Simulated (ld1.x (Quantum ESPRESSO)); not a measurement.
# Rb: generating and testing a TM potential

Task: generate the file, and judge it by its errors in other configurations, its logarithmic derivatives, its ghosts and its cutoff.

The numbers are computed with ld1.x (Quantum ESPRESSO) 7.5 (PBEsol, scalar-relativistic, spin-unpolarised reference atom).

## 1. The atom and the settings

Typed settings, in words:

* element: rubidium (Rb, Z = 37)
* type: norm-conserving Troullier–Martins (Kleinman–Bylander form)
* frozen core: [Kr]
* valence charge: 1
* reference configuration: 5s1 5p0
* partial waves: 5s (bound): rc 3.90 bohr; 5p (bound, empty): rc 3.60 bohr; 4f channel at 0.1 Ry: rc 4.05 bohr; 4d channel at 0.3 Ry: rc 4.15 bohr
* local potential: the d channel
* core correction: Bessel-smoothed model core inside 3.50 bohr

An earlier all-electron run gives the scale for the radii.

All-electron outer shells of the reference configuration (PBEsol, scalar-relativistic, ld1.x):

```
shell  level (eV)  outermost node (bohr)  outermost maximum (bohr)
   4s      -31.91                   0.62                      1.25
   4p      -15.98                   0.64                      1.42
   5s       -2.22                   1.79                      4.43
   5p       -0.74                   2.20                      6.14
```

## 2. The generation run

Input file Rb.in:

```
 &input
   title='Rb', zed=37., rel=1, dft='PBESOL', iswitch=3,
   config='[Kr] 4d-2 4f-2 5s1 5p0',
   nld=4, rlderiv=4.50, eminld=-2.0, emaxld=5.0, deld=0.02
 /
 &inputp
   pseudotype=2, tm=.true., lloc=2,
   nlcc=.true., new_core_ps=.true., rcore=3.50,
   file_pseudopw='Rb.UPF', file_wfcaegen='ae.wfc', file_wfcncgen='nc.wfc', file_beta='beta', file_chi='chi'
 /
4
5S  1  0   1.00   0.00  3.90  3.90  0.0
5P  2  1   0.00   0.00  3.60  3.60  0.0
4F  4  3  -2.00   0.10  4.05  4.05  0.0
4D  3  2  -2.00   0.30  4.15  4.15  0.0
 &test
   configts(1)='5s1 5p0'
 /
```

Launch:

```sh
$ ld1.x < Rb.in > Rb.out
```

Output in Rb.out (without the banner and most projector matrices):

```text
     Program LD1 v.7.5
     --------------------------- All-electron run ----------------------------

     Rb
     scalar relativistic calculation

     atomic number is 37.00
     dft =PBESOL   lsd =0 sic =0 latt =0  beta=0.20 tr2=1.0E-14
     Exchange-correlation= PBESOL
                           (   1   4  10   8   0   0   0)
     mesh =1219 r(mesh) = 100.89517 a.u. xmin = -7.00 dx = 0.01250
     1 Ry =  13.60569312 eV, c = 137.03599908

     n l     nl                  e(Ry)          e(Ha)          e(eV)
     1 0     1S 1( 2.00)     -1104.1761      -552.0880    -15023.0808
     2 0     2S 1( 2.00)      -147.5052       -73.7526     -2006.9111
     2 1     2P 1( 6.00)      -130.7933       -65.3966     -1779.5330
     3 0     3S 1( 2.00)       -21.8699       -10.9349      -297.5545
     3 1     3P 1( 6.00)       -16.5117        -8.2559      -224.6534
     4 0     4S 1( 2.00)        -2.3450        -1.1725       -31.9055
     4 1     4P 1( 6.00)        -1.1744        -0.5872       -15.9783
     3 2     3D 1(10.00)        -7.6431        -3.8216      -103.9899
     5 0     5S 1( 1.00)        -0.1633        -0.0817        -2.2222
     5 1     5P 1( 0.00)        -0.0542        -0.0271        -0.7372

     final scf error:  4.3E-15 reached in  36 iterations

     Etot =   -5958.688803 Ry,   -2979.344401 Ha,  -81072.091264 eV

     Ekin =    6102.143159 Ry,    3051.071580 Ha,   83023.887220 eV
     Encl =  -14364.473601 Ry,   -7182.236801 Ha, -195438.619689 eV
     Eh   =    2501.207354 Ry,    1250.603677 Ha,   34030.659695 eV
     Exc  =    -197.565715 Ry,     -98.782857 Ha,   -2688.018490 eV

     normalization and overlap integrals

     s(1S/1S) =  1.000000  <r> =   0.0403  <r2> =    0.0022  r(max) =   0.0264
     s(2S/2S) =  1.000000  <r> =   0.1779  <r2> =    0.0373  r(max) =   0.1498
     s(2P/2P) =  1.000000  <r> =   0.1552  <r2> =    0.0294  r(max) =   0.1196
     s(3S/3S) =  1.000000  <r> =   0.5110  <r2> =    0.2999  r(max) =   0.4500
     s(3P/3P) =  1.000000  <r> =   0.5191  <r2> =    0.3150  r(max) =   0.4444
     s(4S/4S) =  1.000000  <r> =   1.4551  <r2> =    2.4163  r(max) =   1.2543
     s(4P/4P) =  1.000000  <r> =   1.7257  <r2> =    3.4616  r(max) =   1.4213
     s(3D/3D) =  1.000000  <r> =   0.5255  <r2> =    0.3385  r(max) =   0.3922
     s(5S/5S) =  1.000000  <r> =   5.2495  <r2> =   31.6614  r(max) =   4.4330
     s(5P/5P) =  1.000000  <r> =   7.5310  <r2> =   65.6566  r(max) =   6.1354

     ------------------------ End of All-electron run ------------------------

     --------------------- Generating NC pseudopotential ---------------------

      Generating local pot.: lloc=2, matching radius rcloc =   4.1500

      Computing core charge for nlcc:

       r > 3.54 : true rho core
      Core charge pseudized with two Bessel functions
      Integrated core pseudo-charge :   3.22

      Wfc   5S  rcut= 3.912  Using Troullier-Martins method

      Wfc   5P  rcut= 3.629  Using Troullier-Martins method

      Wfc   4F  rcut= 4.011  Using Troullier-Martins method

     ------------------- End of pseudopotential generation -------------------

     [... the all-electron block is printed once more ...]


     Computing logarithmic derivative in   4.51702
     Computing logarithmic derivative in   4.51702
     Computing the partial wave expansion
     R is outside the sphere for l=    0 j= 0.00
     R is outside the sphere for l=    1 j= 0.00
       no projector for channel:   2
     R is outside the sphere for l=    3 j= 0.00

     ---------------------- Testing the pseudopotential ----------------------

     Rb
     scalar relativistic calculation

     atomic number is 37.00   valence charge is  1.00
     dft =PBESOL   lsd =0 sic =0 latt =0  beta=0.20 tr2=1.0E-14
     mesh =1219 r(mesh) = 100.89517 xmin = -7.00 dx = 0.01250

     n l     nl             e AE (Ry)        e PS (Ry)    De AE-PS (Ry)
     1 0     5S   1( 1.00)       -0.16333       -0.16333        0.00000
     2 1     5P   1( 0.00)       -0.05418       -0.05418       -0.00000

     eps = 1.9E-15  iter =  3

     Etot =   -5958.688803 Ry,   -2979.344401 Ha,  -81072.091264 eV
     Etotps =    -2.096257 Ry,      -1.048129 Ha,     -28.521029 eV

     Ekin =       0.093151 Ry,       0.046575 Ha,       1.267381 eV
     Encl =      -0.472122 Ry,      -0.236061 Ha,      -6.423546 eV
     Ehrt =       0.171796 Ry,       0.085898 Ha,       2.337404 eV
     Ecxc =      -2.012360 Ry,      -1.006180 Ha,     -27.379547 eV
     (Ecc =      -1.796179 Ry,      -0.898089 Ha,     -24.438257 eV)
     Epseu=       0.123278 Ry,       0.061639 Ha,       1.677278 eV

     ---------------------- End of pseudopotential test ----------------------
```

It took 2.3 s on 1 thread of Intel Xeon 6975P-C, shared host. (Generation and the later configuration tests together.)

Partial waves on a coarse radial grid (AE all-electron, PS pseudo):

| r (bohr) | 5s AE | 5s PS |
| --- | --- | --- |
| 0.208 | -0.0008 | 0.0095 |
| 0.415 | 0.1117 | 0.0196 |
| 0.622 | -0.0129 | 0.0308 |
| 0.830 | -0.1426 | 0.0438 |
| 1.038 | -0.1978 | 0.0592 |
| 1.245 | -0.1853 | 0.0777 |
| 1.453 | -0.1291 | 0.1003 |
| 1.660 | -0.0517 | 0.1272 |
| 1.868 | 0.0328 | 0.1589 |
| 2.075 | 0.1143 | 0.1951 |
| 2.282 | 0.1885 | 0.2347 |
| 2.490 | 0.2534 | 0.2765 |
| 2.698 | 0.3082 | 0.3178 |
| 2.905 | 0.3530 | 0.3562 |
| 3.113 | 0.3892 | 0.3899 |
| 3.320 | 0.4174 | 0.4175 |
| 3.528 | 0.4389 | 0.4389 |
| 3.735 | 0.4545 | 0.4545 |
| 3.943 | 0.4652 | 0.4652 |
| 4.150 | 0.4716 | 0.4716 |
| 4.358 | 0.4742 | 0.4742 |
| 4.565 | 0.4734 | 0.4734 |
| 4.773 | 0.4696 | 0.4696 |
| 4.980 | 0.4631 | 0.4631 |
| 5.188 | 0.4543 | 0.4543 |
| 5.395 | 0.4435 | 0.4435 |

## 3. Configuration tests

Input file Rb.test.in:

```
 &input
   title='Rb', zed=37., rel=1, dft='PBESOL', iswitch=2,
   config='[Kr] 4d-2 4f-2 5s1 5p0'
 /
 &test
   file_pseudo='Rb.UPF', nconf=3,
   configts(1)='5s1 5p0',
   configts(2)='5s0.5 5p0',
   configts(3)='5s0 5p1'
 /
```

Launch:

```sh
$ ld1.x < Rb.test.in > Rb.test.out
```

Rb.test.out, the pseudopotential blocks:

```text
     ---------------------- Testing the pseudopotential ----------------------

     Rb
     scalar relativistic calculation

     atomic number is 37.00   valence charge is  1.00
     dft =PBESOL   lsd =0 sic =0 latt =0  beta=0.20 tr2=1.0E-14
     mesh =1219 r(mesh) = 100.89517 xmin = -7.00 dx = 0.01250

     n l     nl             e AE (Ry)        e PS (Ry)    De AE-PS (Ry)
     1 0     5S   1( 1.00)       -0.16333       -0.16333        0.00000
     2 1     5P   1( 0.00)       -0.05418       -0.05418       -0.00000

     eps = 6.5E-16  iter =  3

     Etot =   -5958.688803 Ry,   -2979.344401 Ha,  -81072.091263 eV
     Etotps =    -2.096257 Ry,      -1.048128 Ha,     -28.521029 eV

     Ekin =       0.093151 Ry,       0.046575 Ha,       1.267382 eV
     Encl =      -0.472122 Ry,      -0.236061 Ha,      -6.423547 eV
     Ehrt =       0.171796 Ry,       0.085898 Ha,       2.337405 eV
     Ecxc =      -2.012360 Ry,      -1.006180 Ha,     -27.379548 eV
     (Ecc =      -1.796179 Ry,      -0.898089 Ha,     -24.438257 eV)
     Epseu=       0.123278 Ry,       0.061639 Ha,       1.677279 eV

     ---------------------- End of pseudopotential test ----------------------

     ---------------------- Testing the pseudopotential ----------------------

     Rb
     [...]
     n l     nl             e AE (Ry)        e PS (Ry)    De AE-PS (Ry)
     1 0     5S   1( 0.50)       -0.29712       -0.29776        0.00064
     2 1     5P   1( 0.00)       -0.16081       -0.16009       -0.00072

     eps = 1.1E-15  iter =  6

     Etot =   -5958.574056 Ry,   -2979.287028 Ha,  -81070.530057 eV
     Etotps =    -1.981393 Ry,      -0.990696 Ha,     -26.958225 eV
     dEtot_ae =       0.114747 Ry
     dEtot_ps =       0.114864 Ry,   Delta E=      -0.000117 Ry

     [...]
     ---------------------- End of pseudopotential test ----------------------

     ---------------------- Testing the pseudopotential ----------------------

     Rb
     [...]
     n l     nl             e AE (Ry)        e PS (Ry)    De AE-PS (Ry)
     1 0     5S   1( 0.00)       -0.20920       -0.21176        0.00256
     2 1     5P   1( 1.00)       -0.09748       -0.09811        0.00063

     eps = 5.2E-15  iter = 10

     Etot =   -5958.579114 Ry,   -2979.289557 Ha,  -81070.598870 eV
     Etotps =    -1.985748 Ry,      -0.992874 Ha,     -27.017474 eV
     dEtot_ae =       0.109689 Ry
     dEtot_ps =       0.110509 Ry,   Delta E=      -0.000820 Ry

     [...]
     ---------------------- End of pseudopotential test ----------------------
```

Excitation and ionisation energies from 5s1 5p0, with the error of the potential. The frozen-core shift comes from a second all-electron run, not shown, with the core orbitals held at their reference shape; it is that run's ΔE less the relaxed one.

```csv
valence configuration,charge,ΔE all-electron (eV),error AE − PS (meV),frozen-core shift (meV)
5s0.5 5p0,+0.5,1.561,-1.6,+3.0
5s0 5p1,0,1.492,-11,+9.8
```

## 4. Logarithmic derivatives

Taken from the files of the generation run. The phase is arctan(r·u′/u) with u = r·R, unwrapped, with energies in Ry. A pole is an energy at which the radial function vanishes at the test radius. The pseudo phase is shifted by a multiple of π to meet the all-electron one at the reference energy. Levels narrower than the energy grid can be missing from the poles. The last column is the largest difference on the grid between −1 and +1 Ry.

```tsv
channel	radius (bohr)	reference (Ry)	poles AE	poles PS	window around the reference with phases within 0.05 rad (Ry)	largest difference near zero (rad)
s	4.52	-0.16	0.51, 3.33	-1.39, 0.47, 2.41	-1.4 to 0.8	0.057
p	4.52	-0.05	-1.16, 1.03, 3.99	-0.17, 1.24, 3.76	-0.1 to 0.1	3.119
d	4.52	0.30	0.35, 2.16	0.35, 2.16	0.1 to 0.8	0.102
f	4.52	0.10	1.50, 3.57	1.56, 3.73	below 1.9	0.033
```

Phases (rad) along the scan:

| E (Ry) | p AE | p PS | s AE | s PS |
| --- | --- | --- | --- | --- |
| -2.00 | 1.404 | 1.406 | 1.401 | 4.540 |
| -1.52 | 1.371 | 1.379 | 1.369 | 4.501 |
| -1.04 | -1.769 | 1.333 | 1.310 | 1.311 |
| -0.56 | -1.883 | 1.235 | 1.136 | 1.135 |
| -0.08 | -2.252 | -2.250 | -0.662 | -0.664 |
| 0.40 | -4.279 | -4.173 | -1.525 | -1.538 |
| 0.88 | -4.665 | -4.611 | -1.690 | -1.747 |
| 1.36 | -4.795 | -4.737 | -1.924 | -3.044 |
| 1.84 | -4.958 | -4.845 | -3.768 | -4.559 |
| 2.32 | -6.120 | -5.204 | -4.520 | -4.697 |
| 2.80 | -7.607 | -7.544 | -4.646 | -4.776 |
| 3.28 | -7.766 | -7.779 | -4.707 | -4.886 |
| 3.76 | -7.831 | -7.854 | -4.755 | -5.523 |
| 4.24 | -7.877 | -7.912 | -4.813 | -7.584 |
| 4.72 | -7.924 | -7.992 | -4.933 | -7.760 |

## 5. Cutoff and ghost test in a Bessel basis

This step uses the generator's waves and projectors in a separate script. Basis: spherical Bessel functions vanishing at 20 bohr, q² up to the cutoff; potential fixed at the reference.

All-electron valence levels (Ry): 5s -0.1633, 5p -0.0542. The lowest levels of each channel (Ry) by cutoff; the last column sums, over occupied levels, occupation times the distance from the level at 400 Ry. A positive value at high cutoff is not a bound level.

| cutoff (Ry) | s #1 | s #2 | p #1 | p #2 | f #1 | d #1 | Σ f·Δε (mRy) |
| --- | --- | --- | --- | --- | --- | --- | --- |
| 6 | -1.0741 | -0.1630 | -0.0548 | 0.0551 | 0.0832 | 0.0106 | 0.3 |
| 8 | -1.3206 | -0.1633 | -0.0769 | -0.0522 | 0.0832 | 0.0067 | 0.0 |
| 10 | -1.3796 | -0.1633 | -0.1443 | -0.0537 | 0.0832 | 0.0046 | 0.0 |
| 400 | -1.3968 | -0.1633 | -0.1779 | -0.0537 | 0.0832 | 0.0033 | 0.0 |

The sum stays within 10 mRy from 6 Ry or less and within 1 mRy from 6 Ry or less. The sum leaves out empty levels, which can need more. Ghost test: ghost states, bound below the all-electron valence or empty levels of the same l: s at -19.0 eV, p at -2.42 eV.

## 6. What came out

| quantity | value |
| --- | --- |
| cutoffs for 10 and 1 mRy, occupied levels | 6 Ry or less and 6 Ry or less |
| bound ghosts | s at -19.00 eV, p at -2.42 eV |
| largest test error (AE − PS) | -11 meV, for 5s0 5p1 |
| largest phase difference near zero energy, channels read | 3.119 rad |

What this shows: It has a bound ghost (s, p), a state that the atom doesn't have, and that rules the file out. By total energies transferability is good: the largest error is 11 meV on 1.5 eV, for 5s0 5p1. Atomic tests can pass in spite of a ghost, since they solve only for the levels asked. By its cutoff, 6 Ry or less for the looser tolerance, it is soft on the atom at that tolerance. Near zero energy the largest phase difference among the channels read is 3.12 rad, in the p channel. A step near π is an extra or missing state, not a misfit of shape. The pseudo curves have poles with no partner nearby in the atom's: s at -1.39 Ry, p at -0.17 Ry.
